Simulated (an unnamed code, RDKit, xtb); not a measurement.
# Isomers of C3H8F2OSi2, a sample narrowed down, part 2 of 2

Which of a sample of isomers of C3H8F2OSi2 is the most stable in the gas at 298.15 K, and what are its properties? The sample is small against all isomers, and the most stable one of this formula need not be in it.

xtb, the unnamed code and PySCF; isolated molecules. Earlier steps stand in the parts before.

### Step 10. c735a at MP2/def2-TZVPP

input.yaml reads:

```yaml
crystal:
  periodic: [false, false, false]
  atoms:
    - symbol: C
      position_ang: [0.067464, 1.718804, -0.109776]
    - symbol: C
      position_ang: [-0.697696, 0.922872, 0.931021]
    - symbol: C
      position_ang: [0.149486, 0.542160, 2.174351]
    - symbol: F
      position_ang: [-0.700519, 1.816853, -1.265111]
    - symbol: F
      position_ang: [0.538022, -2.040398, 3.398449]
    - symbol: O
      position_ang: [-1.480994, -1.608195, 1.666817]
    - symbol: Si
      position_ang: [-0.624198, -0.995419, 2.953445]
    - symbol: Si
      position_ang: [-1.444063, -0.700729, 0.238943]
    - symbol: H
      position_ang: [0.303635, 2.742194, 0.230919]
    - symbol: H
      position_ang: [1.013696, 1.211166, -0.369620]
    - symbol: H
      position_ang: [-1.563451, 1.526934, 1.258684]
    - symbol: H
      position_ang: [1.167436, 0.241847, 1.862701]
    - symbol: H
      position_ang: [0.273236, 1.385030, 2.873955]
    - symbol: H
      position_ang: [-1.489093, -0.808104, 4.139498]
    - symbol: H
      position_ang: [-2.818664, -0.559366, -0.300146]
    - symbol: H
      position_ang: [-0.552834, -1.349817, -0.761231]
basis:
  gaussian:
    orbitals: def2-TZVPP
correlation:
  method: mp2
  frozen_orbitals: {Si: 5, F: 1, C: 1, O: 1, H: 0}
```

Command:

```sh
$ dft run input.yaml --threads 4 --pin off --max-ram 7830MiB --events-out events.jsonl --progress --plain --runs-dir runs
```

Standard output:

```text
Warning: RAYON_NUM_THREADS=4 ignored (pool sized by the plan → 4); use --threads N
Functional definition: HF
  name "HF"
  exchange = exact_x
  correlation = 0
2288 factors; integrals over basis functions are off by at most 1.1e-3 eV
mean field evaluation 1: about -26394.7432 eV, gradient 5.3e1 eV
mean field evaluation 2: about -26395.1745 eV, gradient 5.4e1 eV
mean field evaluation 4: about -26401.2282 eV, gradient 5.4e0 eV
mean field evaluation 8: about -26401.3387 eV, gradient 3.8e-1 eV
mean field evaluation 16: about -26401.3394 eV, gradient 9.5e-7 eV
mean field -26401.33940232 eV, -970.2313275645 hartree, gradient 9.5e-7 eV, S^2 0.000000; 0 other end points of the search recorded, 0 dependent functions left out
16 core orbitals not correlated: weight in the atoms' cores, before any rotation towards them, 1.000 or more for the frozen orbitals, at most 0.000 for the correlated occupied ones
reference -26401.33940232 eV, -970.2313275645 hartree; 24, 24 occupied and 342, 342 virtual orbitals, 2288 factors
second order -40.13332941 eV of doubles, -0.00000000 eV of singles
Total energy: -26441.47273173 eV, -971.7062002171 hartree
```

It took 15 s on 4 threads of Arm Neoverse V1, shared host; peak memory 1.6 GiB.

### Step 11. c005b at CCSD(T)/def2-SVP

input.yaml reads:

```yaml
crystal:
  periodic: [false, false, false]
  atoms:
    - {symbol: C, position_ang: [1.027981, -0.503315, 1.577281]}
    - {symbol: C, position_ang: [0.795701, -1.527808, 0.743687]}
    - {symbol: C, position_ang: [-0.716236, 1.026518, -1.277673]}
    - {symbol: F, position_ang: [-0.176758, -2.078971, -1.846874]}
    - {symbol: F, position_ang: [-0.197984, 2.183255, -3.781354]}
    - {symbol: O, position_ang: [-1.329886, -0.060988, -0.588539]}
    - {symbol: Si, position_ang: [-0.685496, -1.565345, -0.374186]}
    - {symbol: Si, position_ang: [-0.321843, 0.695499, -3.112607]}
    - {symbol: H, position_ang: [0.353125, 0.358652, 1.628637]}
    - {symbol: H, position_ang: [1.895578, -0.477745, 2.246060]}
    - {symbol: H, position_ang: [1.501011, -2.369433, 0.735172]}
    - {symbol: H, position_ang: [-1.782151, -2.454060, 0.061218]}
    - {symbol: H, position_ang: [-1.419339, 1.876645, -1.248760]}
    - {symbol: H, position_ang: [0.197917, 1.364162, -0.753241]}
    - {symbol: H, position_ang: [0.981635, 0.017564, -3.314055]}
    - {symbol: H, position_ang: [-1.443072, -0.023174, -3.767419]}
basis:
  gaussian:
    orbitals: def2-SVP
correlation:
  method: ccsd_t
  frozen_orbitals: {Si: 5, F: 1, C: 1, O: 1, H: 0}
```

Command:

```sh
$ dft run input.yaml --threads 4 --pin off --max-ram 7830MiB --events-out events.jsonl --progress --plain --runs-dir runs
```

Standard output, cut to the lines that bear on the results:

```text
Warning: RAYON_NUM_THREADS=4 ignored (pool sized by the plan → 4); use --threads N
Functional definition: HF
  name "HF"
[...]
1566 factors; integrals over basis functions are off by at most 1.4e-3 eV
[...]
mean field -26381.84607775 eV, -969.5149610998 hartree, gradient 2.9e-6 eV, S^2 0.000000; 0 other end points of the search recorded, 0 dependent functions left out; unrestricted orbitals would lower it
16 core orbitals not correlated: weight in the atoms' cores, before any rotation towards them, 1.000 or more for the frozen orbitals, at most 0.000 for the correlated occupied ones
reference -26381.84607775 eV, -969.5149610998 hartree; 24, 24 occupied and 120, 120 virtual orbitals, 1566 factors
second order -31.11790379 eV of doubles, -0.00000000 eV of singles
cycle   1  -31.94693309 eV  change   -8.3e-1 eV  update   1.3e-1
[...]
cycle   9  -32.96123808 eV  change   -1.4e-5 eV  update   2.9e-5
perturbative correction -0.83793006 eV, -0.0307933616 hartree
Total energy: -26415.64524589 eV, -970.7570576190 hartree
```

Wall time 64 s (4 threads of Arm Neoverse V1, shared host); peak memory 1.7 GiB.

For c005b the log finds that unrestricted Hartree-Fock orbitals lie lower, a sign to watch the closed-shell reference there.

### Step 12. The ranking

Energies in kcal/mol from c735a; G adds the thermal terms to the CCSD(T)/def2-SVP + MP2/def2-TZVPP - MP2/def2-SVP energy. The columns left of the relaxed level are at the tight-binding geometries.

| label | SMILES | spin | r2SCAN-D4/def2-SVP | B3LYP-D3(BJ)/def2-SVP | HF/def2-SVP | MP2/def2-SVP | CCSD(T)/def2-SVP + MP2/def2-TZVPP - MP2/def2-SVP | G | share at equilibrium | T1 |
| --- | --- | --- | --- | --- | --- | --- | --- | --- | --- | --- |
| c735a | FC[C@@H]1C[Si@H](F)O[SiH2]1 | singlet | 0.0 | 0.0 | 0.0 | 0.0 | 0.0 | 0.0 | 100.0 % | 0.012 |
| c005b | C=C[Si@H](F)OC[SiH2]F | singlet | 19.4 | 14.9 | 12.6 | 18.6 | 14.9 | 10.3 | < 0.1 % | 0.012 |
| c005bt | C=C[Si@H](F)OC[SiH2]F | triplet | 112.9 | 74.9 | 52.7 | 83.9 | 79.8 | 72.0 | < 0.1 % | 0.013 |

Lowest found: c735a, `FC[C@@H]1C[Si@H](F)O[SiH2]1`, a singlet. Bond lengths: C1–C2 1.517 Å, C2–C3 1.552 Å, C1–F4 1.391 Å, C3–Si7 1.889 Å, F5–Si7 1.625 Å, O6–Si7 1.663 Å, C2–Si8 1.916 Å, O6–Si8 1.692 Å, C1–H9 1.104 Å, C1–H10 1.105 Å, C2–H11 1.105 Å, C3–H12 1.106 Å, C3–H13 1.102 Å, Si7–H14 1.480 Å, Si8–H15 1.483 Å, Si8–H16 1.489 Å. Some angles: C1–C2–C3 113.8°, C1–C2–Si8 113.1°, C3–C2–Si8 107.1°, C2–C1–F4 109.2°, C2–C3–Si7 107.8°, C3–Si7–F5 110.1°, C3–Si7–O6 101.1°, F5–Si7–O6 110.1°, Si7–O6–Si8 116.4°, C2–Si8–O6 99.1°.

```xyz
16

C     0.0675    1.7188   -0.1098
C    -0.6977    0.9229    0.9310
C     0.1495    0.5422    2.1744
F    -0.7005    1.8169   -1.2651
F     0.5380   -2.0404    3.3984
O    -1.4810   -1.6082    1.6668
Si   -0.6242   -0.9954    2.9534
Si   -1.4441   -0.7007    0.2389
H     0.3036    2.7422    0.2309
H     1.0137    1.2112   -0.3696
H    -1.5635    1.5269    1.2587
H     1.1674    0.2418    1.8627
H     0.2732    1.3850    2.8740
H    -1.4891   -0.8081    4.1395
H    -2.8187   -0.5594   -0.3001
H    -0.5528   -1.3498   -0.7612
```

### Step 13. Summary of results

What follows sums up all 2 parts.

```
                                 quantity                                                                    value
                   lowest structure found                                     FC[C@@H]1C[Si@H](F)O[SiH2]1, singlet
                            next finalist                C=C[Si@H](F)OC[SiH2]F, singlet, 10.3 kcal/mol higher in G
share at equilibrium, among the finalists                                                                  100.0 %
                                   funnel  28 starts, 28 minima at GFN2-xTB, 6 screening runs, 3 relaxed, 3 ranked
```

**Reading.** `FC[C@@H]1C[Si@H](F)O[SiH2]1` comes out lowest. The margin of 10.3 kcal/mol over the next finalist is beyond the usual error of the last level; it says nothing of structures that weren't ranked. r2SCAN-D4/def2-SVP, B3LYP-D3(BJ)/def2-SVP, HF/def2-SVP and MP2/def2-SVP already put its bonding pattern lowest among the structures in one piece. 3 minima inside the window were never screened. Lowest found is not proven lowest: the search is finite, and each finalist counts with one conformer. Only 12 drawn patterns were tried, so whole families of isomers are missing, and the result ranks this sample alone.
